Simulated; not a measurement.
# C₇H₈O: geometry at several levels

Wanted for C₇H₈O: geometry at several levels.

Computed with an electronic-structure code (the levels named in each step, unless a step's input says otherwise).

## (1) The structure to begin with

Bond lengths (14 of 16 bonds, heavy atoms first): O1–C2 1.422 Å, C2–C3 1.504 Å, C3–C4 1.391 Å, C4–C5 1.384 Å, C5–C6 1.385 Å, C6–C7 1.384 Å, C3–C8 1.389 Å, C7–C8 1.384 Å, O1–H9 0.962 Å, C2–H10 1.097 Å, C2–H11 1.097 Å, C4–H12 1.081 Å, C5–H13 1.080 Å, C6–H14 1.080 Å. Angles (14 of 25 angles, heavy atoms first): O1–C2–C3 112.1°, C2–C3–C4 120.4°, C2–C3–C8 120.4°, C4–C3–C8 119.1°, C3–C4–C5 120.4°, C4–C5–C6 120.1°, C5–C6–C7 119.8°, C6–C7–C8 120.1°, C3–C8–C7 120.5°, O1–C2–H10 107.8°, O1–C2–H11 107.6°, C3–C2–H10 110.4°, C3–C2–H11 110.4°, C2–O1–H9 108.8°.

As a file:

```xyz
16

O    -2.6395   -0.5396   -0.5686
C    -1.8329   -0.5981    0.6007
C    -0.4144   -0.1787    0.3311
C     0.5274   -1.1126   -0.0866
C     1.8173   -0.7174   -0.3941
C     2.1784    0.6158   -0.2903
C     1.2454    1.5515    0.1206
C    -0.0446    1.1568    0.4281
H    -2.0944   -0.2491   -1.3066
H    -2.2874    0.0560    1.3552
H    -1.8624   -1.6301    0.9727
H     0.2458   -2.1529   -0.1672
H     2.5425   -1.4508   -0.7145
H     3.1856    0.9241   -0.5281
H     1.5234    2.5918    0.2026
H    -0.7728    1.8880    0.7494
```

## (2) A rough first relaxation, PBE-D4/def2-SVP

input.yaml

```yaml
crystal:
  periodic: [false, false, false]
  atoms:
    - { symbol: O, position_ang: [-2.63952, -0.53964, -0.56865] }
    - { symbol: C, position_ang: [-1.83291, -0.59807, 0.60065] }
    - { symbol: C, position_ang: [-0.4144, -0.17869, 0.33115] }
    - { symbol: C, position_ang: [0.52742, -1.11256, -0.08664] }
    - { symbol: C, position_ang: [1.81734, -0.71744, -0.39411] }
    - { symbol: C, position_ang: [2.17844, 0.61576, -0.29034] }
    - { symbol: C, position_ang: [1.24538, 1.55154, 0.12058] }
    - { symbol: C, position_ang: [-0.04464, 1.15679, 0.42814] }
    - { symbol: H, position_ang: [-2.09441, -0.24914, -1.30661] }
    - { symbol: H, position_ang: [-2.28743, 0.05596, 1.35519] }
    - { symbol: H, position_ang: [-1.86241, -1.63011, 0.97272] }
    - { symbol: H, position_ang: [0.24584, -2.15288, -0.16724] }
    - { symbol: H, position_ang: [2.54248, -1.45079, -0.71446] }
    - { symbol: H, position_ang: [3.18565, 0.92409, -0.52807] }
    - { symbol: H, position_ang: [1.52342, 2.59183, 0.20257] }
    - { symbol: H, position_ang: [-0.77278, 1.88799, 0.74939] }
basis:
  gaussian: { orbitals: def2-SVP }
hamiltonian:
  xc: pbe
  dispersion: d4
relax:
  f_tol: 0.03
  max_steps: 200
```

Launch:

```bash
$ dft run input.yaml --threads 4 --pin off --max-ram 10240MiB --backend cpu --events-out ev --progress --plain --runs-dir out
```

Standard output:

```text
Warning: RAYON_NUM_THREADS=4 ignored (pool sized by the plan → 4); use --threads N
The last accepted step is kept in <dir> (removed where the run ends without a failure and the disk answers)
Engine: dft, aarch64-unknown-linux-gnu
Functional definition: PBE
  parameter kappa = 0.804
  parameter beta = 0.06672455060314922
  exchange = pbe_x(kappa = kappa, mu = beta*pi^2/3)
  correlation = pbe_c(beta = beta)
1713 factors; their error is unknown
mean field evaluation 1: about -9404.2278 eV, gradient 7.1e1 eV
mean field evaluation 2: about -9392.5523 eV, gradient 1.0e2 eV
mean field evaluation 4: about -9417.3308 eV, gradient 6.4e0 eV
mean field evaluation 8: about -9417.4046 eV, gradient 1.8e-1 eV
mean field evaluation 16: about -9417.3096 eV, gradient 3.5e-3 eV
mean field -9417.30963476 eV, -346.0797457957 hartree, gradient 1.7e-5 eV, S^2 0.000000; 0 other end points of the search recorded, 0 dependent functions left out
the calculation of the forces begins
reference -9417.30966887 eV, -346.0797470493 hartree; 29, 29 occupied and 123, 123 virtual orbitals, 1713 factors
relax step   1: F+E_penalty+E_count = -9417.73039531 eV  Δ(F+E_penalty+E_count) = +0.000e0 eV  max|allowed force component| = 7.740e-1 eV/Å  Δτ_max = 0.0000 Å  (32 SCF iters, accepted)
these checks for a lower state are left out or cut short: starts, cluster_reference, orbital_swaps, neighbouring_geometries, increment
1713 factors; their error is unknown
mean field -9417.42371638 eV, -346.0839382180 hartree, gradient 2.7e-5 eV, S^2 0.000000; 0 other end points of the search recorded, 0 dependent functions left out
the calculation of the forces begins
reference -9417.42375094 eV, -346.0839394880 hartree; 29, 29 occupied and 123, 123 virtual orbitals, 1713 factors
relax step   2: F+E_penalty+E_count = -9417.84145462 eV  Δ(F+E_penalty+E_count) = -1.111e-1 eV  max|allowed force component| = 2.594e-1 eV/Å  Δτ_max = 0.0321 Å  (31 SCF iters, accepted)
these checks for a lower state are left out or cut short: starts, cluster_reference, orbital_swaps, neighbouring_geometries, increment
1713 factors; their error is unknown
mean field evaluation 32: about -9417.4349 eV, gradient 2.6e-4 eV
mean field -9417.43488647 eV, -346.0843487111 hartree, gradient 2.7e-5 eV, S^2 0.000000; 0 other end points of the search recorded, 0 dependent functions left out
the calculation of the forces begins
reference -9417.43492116 eV, -346.0843499860 hartree; 29, 29 occupied and 123, 123 virtual orbitals, 1713 factors
relax step   3: F+E_penalty+E_count = -9417.85152141 eV  Δ(F+E_penalty+E_count) = -1.007e-2 eV  max|allowed force component| = 5.712e-2 eV/Å  Δτ_max = 0.0176 Å  (32 SCF iters, accepted)
[... from here on, the SCF cycles and remarks between the steps are left out ...]
relax step   4: F+E_penalty+E_count = -9417.85178287 eV  Δ(F+E_penalty+E_count) = -2.615e-4 eV  max|allowed force component| = 3.190e-2 eV/Å  Δτ_max = 0.0069 Å  (32 SCF iters, accepted)
relax step   5: F+E_penalty+E_count = -9417.85199190 eV  Δ(F+E_penalty+E_count) = -2.090e-4 eV  max|allowed force component| = 1.114e-2 eV/Å  Δτ_max = 0.0026 Å  (32 SCF iters, accepted)
relax step   6: F+E_penalty+E_count = -9417.85206061 eV  Δ(F+E_penalty+E_count) = -6.872e-5 eV  max|allowed force component| = 1.424e-2 eV/Å  Δτ_max = 0.0037 Å  (32 SCF iters, accepted)
relax step   7: F+E_penalty+E_count = -9417.85243634 eV  Δ(F+E_penalty+E_count) = -3.757e-4 eV  max|allowed force component| = 4.225e-2 eV/Å  Δτ_max = 0.0208 Å  (32 SCF iters, accepted)
relax step   8: F+E_penalty+E_count = -9417.83888634 eV  Δ(F+E_penalty+E_count) = +1.355e-2 eV  max|allowed force component| = 9.787e-1 eV/Å  Δτ_max = 0.1041 Å  (32 SCF iters, rejected (line search))
relax step   9: F+E_penalty+E_count = -9417.85560279 eV  Δ(F+E_penalty+E_count) = -3.166e-3 eV  max|allowed force component| = 1.591e-1 eV/Å  Δτ_max = 0.0520 Å  (31 SCF iters, accepted)
relax step  10: F+E_penalty+E_count = -9417.86941084 eV  Δ(F+E_penalty+E_count) = -1.381e-2 eV  max|allowed force component| = 4.111e-1 eV/Å  Δτ_max = 0.1000 Å  (31 SCF iters, accepted)
relax step  11: F+E_penalty+E_count = -9417.84427504 eV  Δ(F+E_penalty+E_count) = +2.514e-2 eV  max|allowed force component| = 1.481e0 eV/Å  Δτ_max = 0.1474 Å  (31 SCF iters, rejected (line search))
relax step  12: F+E_penalty+E_count = -9417.88449367 eV  Δ(F+E_penalty+E_count) = -1.508e-2 eV  max|allowed force component| = 3.546e-1 eV/Å  Δτ_max = 0.0737 Å  (31 SCF iters, accepted)
relax step  13: F+E_penalty+E_count = -9417.89867964 eV  Δ(F+E_penalty+E_count) = -1.419e-2 eV  max|allowed force component| = 2.571e-1 eV/Å  Δτ_max = 0.0750 Å  (30 SCF iters, accepted)
relax step  14: F+E_penalty+E_count = -9417.91309975 eV  Δ(F+E_penalty+E_count) = -1.442e-2 eV  max|allowed force component| = 1.405e-1 eV/Å  Δτ_max = 0.1125 Å  (31 SCF iters, accepted)
relax step  15: F+E_penalty+E_count = -9417.90966300 eV  Δ(F+E_penalty+E_count) = +3.437e-3 eV  max|allowed force component| = 5.210e-1 eV/Å  Δτ_max = 0.1606 Å  (31 SCF iters, rejected (line search))
relax step  16: F+E_penalty+E_count = -9417.92001443 eV  Δ(F+E_penalty+E_count) = -6.915e-3 eV  max|allowed force component| = 1.095e-1 eV/Å  Δτ_max = 0.0803 Å  (31 SCF iters, accepted)
relax step  17: F+E_penalty+E_count = -9417.92655099 eV  Δ(F+E_penalty+E_count) = -6.537e-3 eV  max|allowed force component| = 1.060e-1 eV/Å  Δτ_max = 0.0822 Å  (31 SCF iters, accepted)
relax step  18: F+E_penalty+E_count = -9417.93083788 eV  Δ(F+E_penalty+E_count) = -4.287e-3 eV  max|allowed force component| = 2.226e-1 eV/Å  Δτ_max = 0.1234 Å  (31 SCF iters, accepted)
relax step  19: F+E_penalty+E_count = -9417.93487314 eV  Δ(F+E_penalty+E_count) = -4.035e-3 eV  max|allowed force component| = 3.676e-1 eV/Å  Δτ_max = 0.1071 Å  (30 SCF iters, accepted)
relax step  20: F+E_penalty+E_count = -9417.93961839 eV  Δ(F+E_penalty+E_count) = -4.745e-3 eV  max|allowed force component| = 2.977e-1 eV/Å  Δτ_max = 0.2000 Å  (30 SCF iters, accepted)
relax step  21: F+E_penalty+E_count = -9417.84669617 eV  Δ(F+E_penalty+E_count) = +9.292e-2 eV  max|allowed force component| = 9.232e-1 eV/Å  Δτ_max = 0.1960 Å  (31 SCF iters, rejected (line search))
relax step  22: F+E_penalty+E_count = -9417.95540464 eV  Δ(F+E_penalty+E_count) = -1.579e-2 eV  max|allowed force component| = 1.230e-1 eV/Å  Δτ_max = 0.0936 Å  (31 SCF iters, accepted)
relax step  23: F+E_penalty+E_count = -9417.95808493 eV  Δ(F+E_penalty+E_count) = -2.680e-3 eV  max|allowed force component| = 1.482e-1 eV/Å  Δτ_max = 0.0999 Å  (30 SCF iters, accepted)
relax step  24: F+E_penalty+E_count = -9417.95989980 eV  Δ(F+E_penalty+E_count) = -1.815e-3 eV  max|allowed force component| = 1.427e-1 eV/Å  Δτ_max = 0.0568 Å  (30 SCF iters, accepted)
relax step  25: F+E_penalty+E_count = -9417.96090822 eV  Δ(F+E_penalty+E_count) = -1.008e-3 eV  max|allowed force component| = 5.535e-2 eV/Å  Δτ_max = 0.0348 Å  (32 SCF iters, accepted)
these checks for a lower state are left out or cut short: starts, cluster_reference, orbital_swaps, neighbouring_geometries, increment
1713 factors; their error is unknown
mean field evaluation 192: about -9417.5463 eV, gradient 4.0e-1 eV
mean field -9417.54665452 eV, -346.0884561112 hartree, gradient 9.6e-6 eV, S^2 0.000000; 0 other end points of the search recorded, 0 dependent functions left out
the calculation of the forces begins
reference -9417.54669023 eV, -346.0884574234 hartree; 29, 29 occupied and 123, 123 virtual orbitals, 1713 factors
relax step  26: F+E_penalty+E_count = -9417.96116717 eV  Δ(F+E_penalty+E_count) = -2.589e-4 eV  max|allowed force component| = 2.016e-2 eV/Å  Δτ_max = 0.0141 Å  (33 SCF iters, accepted)
1713 factors; their error is unknown
mean field -9417.54665452 eV, -346.0884561112 hartree, gradient 9.5e-6 eV, S^2 0.000000; 1 other end points of the search recorded, 0 dependent functions left out
the calculation of the forces begins
reference -9417.54669023 eV, -346.0884574234 hartree; 29, 29 occupied and 123, 123 virtual orbitals, 1713 factors
Total energy: -9417.96120288 eV, -346.1036904824 hartree
Atom 0 at    -2.811638     0.201617     0.031471 Å, force     0.007083     0.003796    -0.009240 eV/Å
Atom 1 at    -1.822524    -0.702579     0.484355 Å, force    -0.003237     0.005291    -0.020162 eV/Å
Atom 2 at    -0.400083    -0.247351     0.214354 Å, force     0.002737     0.003537     0.002219 eV/Å
Atom 3 at     0.644630    -1.179466     0.065047 Å, force     0.001963     0.000201    -0.004624 eV/Å
Atom 4 at     1.961725    -0.748567    -0.152697 Å, force    -0.003836     0.001441    -0.003109 eV/Å
Atom 5 at     2.249703     0.623614    -0.232460 Å, force     0.001569    -0.000518     0.003560 eV/Å
Atom 6 at     1.212779     1.559644    -0.092136 Å, force     0.002048     0.000396    -0.001812 eV/Å
Atom 7 at    -0.102605     1.126800     0.131243 Å, force    -0.002624    -0.004434     0.010890 eV/Å
Atom 8 at    -2.649512     0.341027    -0.921128 Å, force    -0.009628    -0.002732     0.011963 eV/Å
Atom 9 at    -1.978965    -0.791307     1.582156 Å, force    -0.002902    -0.003312     0.015482 eV/Å
Atom 10 at    -1.963567    -1.732011     0.069828 Å, force     0.004107    -0.002746     0.000003 eV/Å
Atom 11 at     0.420949    -2.257854     0.114708 Å, force    -0.000246    -0.001226     0.000997 eV/Å
Atom 12 at     2.767821    -1.488940    -0.271099 Å, force     0.003118    -0.001874     0.002920 eV/Å
Atom 13 at     3.282081     0.962687    -0.408196 Å, force    -0.000200    -0.000705    -0.001797 eV/Å
Atom 14 at     1.431200     2.637030    -0.154733 Å, force    -0.000399     0.001140    -0.000618 eV/Å
Atom 15 at    -0.924522     1.850296     0.243555 Å, force     0.000447     0.001743    -0.006671 eV/Å
Dipole moment:     0.166781    -0.106011    -0.181414 e Å
```

Run time: 63 s. Hardware: 4 threads of Arm Neoverse V1, shared host; peak memory 0.21 GiB.

The steps of the relaxation:

| step | E - E(step 1) (eV) | largest force component (eV/Å) |
| --- | --- | --- |
| 1 | 0.0000 | 0.7740 |
| 2 | -0.1111 | 0.2594 |
| 3 | -0.1211 | 0.0571 |
| 4 | -0.1214 | 0.0319 |
| 5 | -0.1216 | 0.0111 |
| 6 | -0.1217 | 0.0142 |
| 7 | -0.1220 | 0.0422 |
| 8 | -0.1085 | 0.9787 |
| 9 | -0.1252 | 0.1591 |
| 10 | -0.1390 | 0.4111 |
| 11 | -0.1139 | 1.4811 |
| 12 | -0.1541 | 0.3546 |
| 13 | -0.1683 | 0.2571 |
| 14 | -0.1827 | 0.1405 |
| 15 | -0.1793 | 0.5210 |
| 16 | -0.1896 | 0.1095 |
| 17 | -0.1962 | 0.1060 |
| 18 | -0.2004 | 0.2226 |
| 19 | -0.2045 | 0.3676 |
| 20 | -0.2092 | 0.2977 |
| 21 | -0.1163 | 0.9232 |
| 22 | -0.2250 | 0.1230 |
| 23 | -0.2277 | 0.1482 |
| 24 | -0.2295 | 0.1427 |
| 25 | -0.2305 | 0.0554 |
| 26 | -0.2308 | 0.0202 |

Step 1 is the start. Steps 8, 11, 15, 21 were tried and not accepted.

Before: Bond lengths (14 of 16 bonds, heavy atoms first): O1–C2 1.422 Å, C2–C3 1.504 Å, C3–C4 1.391 Å, C4–C5 1.384 Å, C5–C6 1.385 Å, C6–C7 1.384 Å, C3–C8 1.389 Å, C7–C8 1.384 Å, O1–H9 0.962 Å, C2–H10 1.097 Å, C2–H11 1.097 Å, C4–H12 1.081 Å, C5–H13 1.080 Å, C6–H14 1.080 Å. Angles (14 of 25 angles, heavy atoms first): O1–C2–C3 112.1°, C2–C3–C4 120.4°, C2–C3–C8 120.4°, C4–C3–C8 119.1°, C3–C4–C5 120.4°, C4–C5–C6 120.1°, C5–C6–C7 119.8°, C6–C7–C8 120.1°, C3–C8–C7 120.5°, O1–C2–H10 107.8°, O1–C2–H11 107.6°, C3–C2–H10 110.4°, C3–C2–H11 110.4°, C2–O1–H9 108.8°.

After: Bond lengths (14 of 16 bonds, heavy atoms first): O1–C2 1.415 Å, C2–C3 1.518 Å, C3–C4 1.408 Å, C4–C5 1.403 Å, C5–C6 1.404 Å, C6–C7 1.404 Å, C3–C8 1.408 Å, C7–C8 1.403 Å, O1–H9 0.976 Å, C2–H10 1.112 Å, C2–H11 1.119 Å, C4–H12 1.102 Å, C5–H13 1.101 Å, C6–H14 1.101 Å. Angles (14 of 25 angles, heavy atoms first): O1–C2–C3 114.0°, C2–C3–C4 121.0°, C2–C3–C8 120.1°, C4–C3–C8 118.9°, C3–C4–C5 120.6°, C4–C5–C6 120.1°, C5–C6–C7 119.6°, C6–C7–C8 120.2°, C3–C8–C7 120.6°, O1–C2–H10 105.6°, O1–C2–H11 112.4°, C3–C2–H10 109.3°, C3–C2–H11 109.2°, C2–O1–H9 106.7°.

## (3) Relaxation, HF/STO-3G

input.yaml

```yaml
crystal:
  periodic: [false, false, false]
  atoms:
    - { symbol: O, position_ang: [-2.81163808, 0.20161652, 0.03147143] }
    - { symbol: C, position_ang: [-1.82252384, -0.70257855, 0.48435465] }
    - { symbol: C, position_ang: [-0.40008349, -0.24735087, 0.21435381] }
    - { symbol: C, position_ang: [0.64462986, -1.17946557, 0.06504726] }
    - { symbol: C, position_ang: [1.96172476, -0.74856704, -0.15269723] }
    - { symbol: C, position_ang: [2.24970311, 0.62361404, -0.23245965] }
    - { symbol: C, position_ang: [1.21277853, 1.55964386, -0.09213606] }
    - { symbol: C, position_ang: [-0.10260516, 1.12679973, 0.13124318] }
    - { symbol: H, position_ang: [-2.64951202, 0.34102732, -0.92112757] }
    - { symbol: H, position_ang: [-1.97896511, -0.79130694, 1.58215645] }
    - { symbol: H, position_ang: [-1.96356715, -1.73201089, 0.06982823] }
    - { symbol: H, position_ang: [0.42094852, -2.25785377, 0.1147083] }
    - { symbol: H, position_ang: [2.76782138, -1.48894023, -0.27109948] }
    - { symbol: H, position_ang: [3.28208093, 0.96268651, -0.40819609] }
    - { symbol: H, position_ang: [1.43119966, 2.63703015, -0.15473261] }
    - { symbol: H, position_ang: [-0.92452191, 1.85029574, 0.24355537] }
basis:
  gaussian: { orbitals: STO-3G }
hamiltonian:
  xc: hf
relax:
  f_tol: 0.004
  max_steps: 150
```

Launch:

```bash
$ dft run input.yaml --threads 4 --pin off --max-ram 10240MiB --backend cpu --events-out ev --progress --plain --runs-dir out
```

Standard output, cut to the lines that bear on the results:

```text
Warning: RAYON_NUM_THREADS=4 ignored (pool sized by the plan → 4); use --threads N
[...]
Functional definition: HF
[...]
756 factors; integrals over basis functions are off by at most 1.4e-5 eV
[...]
mean field -9259.94635334 eV, -340.2967518683 hartree, gradient 4.7e-5 eV, S^2 0.000000; 0 other end points of the search recorded, 0 dependent functions left out
[...]
reference -9259.94635334 eV, -340.2967518683 hartree; 29, 29 occupied and 19, 19 virtual orbitals, 756 factors
[...]
Atom 11 at     0.405009    -2.211044     0.063662 Å, force    -0.000418     0.000161    -0.000348 eV/Å
Atom 12 at     2.715826    -1.468429    -0.354409 Å, force    -0.000083     0.000233     0.000335 eV/Å
Atom 13 at     3.248041     0.943928    -0.428178 Å, force    -0.000298    -0.000045    -0.001222 eV/Å
Atom 14 at     1.454545     2.608786    -0.077419 Å, force    -0.000334    -0.000080    -0.000587 eV/Å
Atom 15 at    -0.860199     1.858098     0.349159 Å, force     0.000987     0.001026    -0.000052 eV/Å
Dipole moment:     0.202685    -0.142611    -0.147839 e Å
```

Wall time 13 s (4 threads of Arm Neoverse V1, shared host); peak memory 0.11 GiB.

Step by step:

| step | E - E(step 1) (eV) | largest force component (eV/Å) |
| --- | --- | --- |
| 1 | 0.0000 | 1.8339 |
| 2 | -0.1440 | 0.3607 |
| 3 | -0.1470 | 0.1092 |
| 4 | -0.1486 | 0.0434 |
| 5 | -0.1488 | 0.0442 |
| 6 | -0.1489 | 0.0296 |
| 7 | -0.1491 | 0.0240 |
| 8 | -0.1493 | 0.0331 |
| 9 | -0.1495 | 0.0567 |
| 10 | -0.1496 | 0.0577 |
| 11 | -0.1498 | 0.0435 |
| 12 | -0.1498 | 0.0259 |
| 13 | -0.1497 | 0.0358 |
| 14 | -0.1498 | 0.0122 |
| 15 | -0.1498 | 0.0045 |
| 16 | -0.1499 | 0.0040 |
| 17 | -0.1499 | 0.0060 |
| 18 | -0.1499 | 0.0061 |
| 19 | -0.1499 | 0.0043 |
| 20 | -0.1499 | 0.0024 |

Step 1 is the start. Step 13 was tried and not accepted.

Before: Bond lengths (14 of 16 bonds, heavy atoms first): O1–C2 1.415 Å, C2–C3 1.518 Å, C3–C4 1.408 Å, C4–C5 1.403 Å, C5–C6 1.404 Å, C6–C7 1.404 Å, C3–C8 1.408 Å, C7–C8 1.403 Å, O1–H9 0.976 Å, C2–H10 1.112 Å, C2–H11 1.119 Å, C4–H12 1.102 Å, C5–H13 1.101 Å, C6–H14 1.101 Å. Angles (14 of 25 angles, heavy atoms first): O1–C2–C3 114.0°, C2–C3–C4 121.0°, C2–C3–C8 120.1°, C4–C3–C8 118.9°, C3–C4–C5 120.6°, C4–C5–C6 120.1°, C5–C6–C7 119.6°, C6–C7–C8 120.2°, C3–C8–C7 120.6°, O1–C2–H10 105.6°, O1–C2–H11 112.4°, C3–C2–H10 109.3°, C3–C2–H11 109.2°, C2–O1–H9 106.7°.

After: Bond lengths (14 of 16 bonds, heavy atoms first): O1–C2 1.435 Å, C2–C3 1.539 Å, C3–C4 1.389 Å, C4–C5 1.387 Å, C5–C6 1.386 Å, C6–C7 1.387 Å, C3–C8 1.391 Å, C7–C8 1.385 Å, O1–H9 0.991 Å, C2–H10 1.096 Å, C2–H11 1.097 Å, C4–H12 1.083 Å, C5–H13 1.083 Å, C6–H14 1.082 Å. Angles (14 of 25 angles, heavy atoms first): O1–C2–C3 113.4°, C2–C3–C4 121.0°, C2–C3–C8 120.0°, C4–C3–C8 119.1°, C3–C4–C5 120.5°, C4–C5–C6 120.1°, C5–C6–C7 119.7°, C6–C7–C8 120.1°, C3–C8–C7 120.5°, O1–C2–H10 106.0°, O1–C2–H11 111.4°, C3–C2–H10 109.4°, C3–C2–H11 109.2°, C2–O1–H9 104.0°.

(Part 1 of 3 ends here.)
